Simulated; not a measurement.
# Zr2N: one candidate of a structure search, part 2 of 2

Where does this trial cell of Zr2N go when cell and atoms are let free?

DFT PBE, scalar-relativistic, plane waves, PAW.

### 5 Full relaxation

The end of the coarse run is made exact in the group found at a tolerance of 0.06 Å and reduced to its primitive cell, now 3 atoms.

File input.yaml:

```yaml
crystal:
  lattice:
    - [3.9707379137, 0.0, 0.0]
    - [0.0, 3.9707379137, 0.0]
    - [0.0, 0.0, 2.9378113516]
  atoms:
    - { symbol: Zr, position: [0.0, 0.5, 0.5] }
    - { symbol: Zr, position: [0.5, 0.0, 0.5] }
    - { symbol: "N", position: [0.5, 0.5, 0.0] }
basis:
  ecutwfc: 420
kpoints:
  mp_grid: { grid: [12, 12, 16] }
hamiltonian:
  xc: pbe
scf:
  occupations: { method: gaussian, width: 0.1 }
output:
  forces: true
  stress: true
  eigenvalues: true
  write_density: true
  write_potential: true
  elf: true
  volumetric_format: npy
relax:
  adjacent_minimum: "off"
  f_tol: 0.01
  max_steps: 80
  cell: { stress_tol: 0.05 }
```

Run with:

```console
> dft run input.yaml --threads 1 --pin off --max-ram 2560MiB --backend cpu --events-out ev --progress --plain --runs-dir out
```

Output, cut to the lines that bear on the results:

```text
Warning: RAYON_NUM_THREADS=1 ignored (pool sized by the plan → 1); use --threads N
[...]
Pseudopotentials: kind: paw
Pseudopotential: Zr, paw, valence charge 12, recommended cutoff 420 eV (normal), Zr.paw
Pseudopotential: N, paw, valence charge 5, recommended cutoff 420 eV (normal), N.paw
Functional definition: PBE
[...]
Crystal: 3 atoms, lattice volume = 46.320 Å³
Basis set: ecut = 420 eV, 905 PW (Γ), exchange–correlation on 54×54×40 points (8 copies of the dense FFT grid, shifted against one another)
Bands: 19, of which v1, the nominal top of the filled ones, is band 15 counted from 1 (14 counted from 0)
Symmetry: 16 space group operations
Space group: P4/mmm (ITA 123), of the structure as read, at distance tolerance 3.6e-5 Å
k-points: 252 of 2304
[...]
SCF iter   1: F=—  HF=-8752.873426 eV  |F-HF|=—  |Δ(HF+E_count)|=         —  Δρ=7.96e-3  dr2=3.06e-2  ethr=1.77e-3  ⟨swp⟩=4.7  Hψ=19928  notcnv=0
[...]
--- Stress (GPa, compression-positive) ---
        0.001003       0.000000       0.000000
        0.000000       0.001003       0.000000
        0.000000       0.000000      -0.016581
  P = ⅓ Tr σ = -0.0049 GPa (-0.049 kbar)
--- Band table (eV; the first three rows and the last of 252) ---
  k-point 0: bands = ["-32.9679", "-32.5521", "-11.5619", "-11.5619", "-10.4806", "-10.1853", "-10.1853", "-10.1524", "0.7728", "11.4818", "12.9930", "12.9930", "13.5636", "13.6115", "14.4412", "15.3321", "18.2943", "18.2943", "18.7404"]
[...]
--- Relaxed structure (4 steps of the walk, 3 accepted, 1 SCFs on fresh bases) ---
  F+E_penalty+E_count = -8752.86670905 eV   max|allowed force component| = 2.169e-30 eV/Å   (the final SCF, on the basis selected at the relaxed cell)
  cell:  # Å, volume = 46.2117 Å³
    - [3.9758898841716928, 1.064697569492779e-34, 0.0]
    - [0.0, 3.9758898841716928, 0.0]
    - [0.0, 0.0, 2.9233677731167087]
  atoms:
    - { symbol: Zr, position: [5.810264060122967e-36, 0.5, 0.5] }
    - { symbol: Zr, position: [0.5, 1.0104807061083421e-36, 0.5] }
    - { symbol: N, position: [0.5, 0.5, 0.0] }
```

It took 27 s on 1 thread of AMD EPYC 9R45 (Zen 5), shared host; peak memory 0.53 GiB.

The steps of the relaxation:

| step | E - E(step 1) (eV/cell) | largest force component (eV/Å) | pressure (GPa) | volume (Å³) |
| --- | --- | --- | --- | --- |
| 1 | 0.0000 | 0.0000 | -0.28 | 46.32 |
| 2 | 0.0015 | 0.0000 | 0.21 | 46.12 |
| 3 | -0.0013 | 0.0000 | -0.04 | 46.23 |
| 4 | -0.0013 | 0.0000 | 0.00 | 46.21 |
| 5 | -0.0011 | 0.0000 | 0.00 | 46.21 |

Step 1 is the start. Step 5 repeats the geometry before it on a plane-wave basis chosen anew for that cell, so its energy need not be comparable with the rows above. Step 2 was tried and not accepted.

|  | before | after | change |
| --- | --- | --- | --- |
| a (Å) | 3.971 | 3.976 | +0.1 % |
| b (Å) | 3.971 | 3.976 | +0.1 % |
| c (Å) | 2.938 | 2.923 | -0.5 % |
| volume (Å³/atom) | 15.44 | 15.40 | -0.2 % |
| shortest distance (Å) | 2.470 | 2.467 | -0.1 % |
| space group (0.01 Å) | P4/mmm | P4/mmm | same |

The run keeps the 16 symmetry operations of the start, so it could not have lowered the symmetry.

Density in a lattice plane of the grid's cell (edges 3.98 and 2.92 Å, at 0.500 of the third edge), which holds Zr and N.

Ten even steps from '0' (0.18 e/Å³) to '9' (3.96 e/Å³):
```
000000012468886421000000
100000001346664310000000
332100001123332110000123
765310000011111000001356
998631000000000000013689
899852000000000000025899
789863000000000000036898
899852000000000000025899
998631000000000000013689
765310000011111000001356
332100001123332110000123
100000001346664310000000
000000012468886421000000
000000013578887531000000
```
Columns run along the first of these edges and rows up along the second, over one cell in 24 and 14 even steps from the bottom left corner. Atoms in the plane (fractional): Zr at (0.00, 0.50), N at (0.50, 0.00).

ELF in the same plane.

Values, 8 rows by 12 columns:
```
0.37 0.24 0.15 0.42 0.78 0.75 0.58 0.75 0.78 0.42 0.15 0.24
0.81 0.69 0.30 0.13 0.53 0.77 0.80 0.77 0.53 0.13 0.30 0.69
0.55 0.73 0.65 0.16 0.17 0.37 0.45 0.37 0.17 0.16 0.65 0.73
0.03 0.52 0.75 0.28 0.09 0.14 0.16 0.14 0.09 0.28 0.75 0.52
0.55 0.73 0.65 0.16 0.17 0.37 0.45 0.37 0.17 0.16 0.65 0.73
0.81 0.69 0.30 0.13 0.53 0.77 0.80 0.77 0.53 0.13 0.30 0.69
0.37 0.24 0.15 0.42 0.78 0.75 0.58 0.75 0.78 0.42 0.15 0.24
0.24 0.21 0.25 0.60 0.79 0.47 0.01 0.47 0.79 0.60 0.25 0.21
```
Columns run along the first of these edges and rows up along the second, over one cell in 12 and 8 even steps from the bottom left corner. Atoms in the plane (fractional): Zr at (0.00, 0.50), N at (0.50, 0.00).

Both are smooth fields of the valence electrons: close to the nuclei they are not physical.

Outside the cores ELF peaks at 0.83 in the shell around N, 0.6 Å from N; 0.61 between the atoms, 2.0 Å from Zr.

### 6 Changed: mp_grid.shift [0.5, 0.5, 0.5], xc pbesol, ecutwfc left out

File input.yaml:

```yaml
crystal:
  lattice:
    - [3.9758898842, 0.0, 0.0]
    - [0.0, 3.9758898842, 0.0]
    - [0.0, 0.0, 2.9233677731]
  atoms:
    - { symbol: Zr, position: [0.0, 0.5, 0.5] }
    - { symbol: Zr, position: [0.5, 0.0, 0.5] }
    - { symbol: "N", position: [0.5, 0.5, 0.0] }
kpoints:
  mp_grid: { grid: [12, 12, 16], shift: [0.5, 0.5, 0.5] }
hamiltonian:
  xc: pbesol
scf:
  occupations: { method: gaussian, width: 0.1 }
output:
  forces: true
  eigenvalues: true
  stress: true
```

Run with:

```console
> dft run input.yaml --threads 1 --pin off --max-ram 2560MiB --backend cpu --events-out ev --progress --plain --runs-dir out
```

Output, cut to the lines that bear on the results:

```text
Warning: RAYON_NUM_THREADS=1 ignored (pool sized by the plan → 1); use --threads N
[...]
[... 3 set-up lines as earlier in the session ...]
Functional definition: PBEsol
[...]
Crystal: 3 atoms, lattice volume = 46.212 Å³
Basis set: ecut = 420 eV, 905 PW (Γ), exchange–correlation on 54×54×40 points (8 copies of the dense FFT grid, shifted against one another)
Bands: 19, of which v1, the nominal top of the filled ones, is band 15 counted from 1 (14 counted from 0)
[... 2 set-up lines as earlier in the session ...]
k-points: 168 of 2304
[...]
SCF iter   1: F=—  HF=-8637.367103 eV  |F-HF|=—  |Δ(HF+E_count)|=         —  Δρ=1.03e-2  dr2=4.35e-2  ethr=1.77e-3  ⟨swp⟩=4.8  Hψ=13414  notcnv=0
[...]
SCF iter   7: F=-8637.354186 eV  HF=-8637.354186 eV  |F-HF|=1.47e-9  |Δ(HF+E_count)|=   1.14e-8  Δρ=3.23e-6  dr2=4.45e-9  ethr=3.45e-10  ⟨swp⟩=5.1  Hψ=11061  notcnv=0
[...]
SCF converged after 7 iterations
Free energy (F): -8637.354186 eV
[...]
E sigma→0 (E₀):  -8637.349891 eV
Entropy (-TS):   -0.008589 eV (-2.863 meV/atom)
Fermi energy:    15.858299 eV
[...]
--- Forces (eV/Å), atoms counted from 1 ---
  atom   1  Zr     0.00000000     0.00000000     0.00000000
  atom   2  Zr    -0.00000000    -0.00000000     0.00000000
  atom   3  N      0.00000000     0.00000000     0.00000000
[...]
--- Stress (GPa, compression-positive) ---
       -5.905684       0.000000       0.000000
        0.000000      -5.905684       0.000000
        0.000000       0.000000      -5.552105
  P = ⅓ Tr σ = -5.7878 GPa (-57.878 kbar)
--- Band table (eV; the first three rows and the last of 168) ---
  k-point 0: bands = ["-32.9968", "-32.5844", "-11.6310", "-11.6010", "-10.5431", "-10.2682", "-10.2328", "-10.2127", "0.7155", "11.3726", "12.7302", "12.7380", "13.4016", "13.5734", "14.2703", "15.2705", "18.1763", "18.1965", "18.7196"]
[...]
```

It took 3.1 s on 1 thread of AMD EPYC 9R45 (Zen 5), shared host; peak memory 0.44 GiB.

| run | ending | energy change | pressure (GPa) | gap (eV) | force (eV/Å) | cycles | time |
| --- | --- | --- | --- | --- | --- | --- | --- |
| step 5 | converged | - | 0.0 | 0.00 | 0.00 | - | 27 s |
| variant | converged | not comparable | -5.8 | 0.00 | 0.00 | 7 | 3.1 s |

A change of functional puts the total energy on another scale; the pressure goes from 0.0 to -5.8 GPa. The k-point mesh changed too.

### 7 Summary of results

This closing draws on all 2 parts. Changes of volume or cell count from the first structure of part 1.

| quantity | value |
| --- | --- |
| symmetry at the end (tolerance 0.05 Å) | space group P4/mmm (No. 123) |
| conventional cell | a = 3.976 Å, b = 3.976 Å, c = 2.923 Å, α = 90.00°, β = 90.00°, γ = 90.00° |
| volume | 15.40 Å³/atom |
| energy over the elements (uncorrected; H, N, O, F and Cl as molecules) | -0.39 eV/atom |
| gap on the mesh | none (metal) |

**Reading.** The symmetry goes from space group P4_2/mmc (No. 131) to space group P4/mmm (No. 123), and the volume per atom shrinks by 6.1 % from the first guess. It lies below the elements, which doesn't yet make it stable: competing phases were not computed in this session. No finished test with a distortion of lower symmetry is shown, so the end may be a saddle point. A spin-polarised run here lost its starting moments, which speaks against magnetism, though one start doesn't rule it out. Other magnetic orders were not searched.
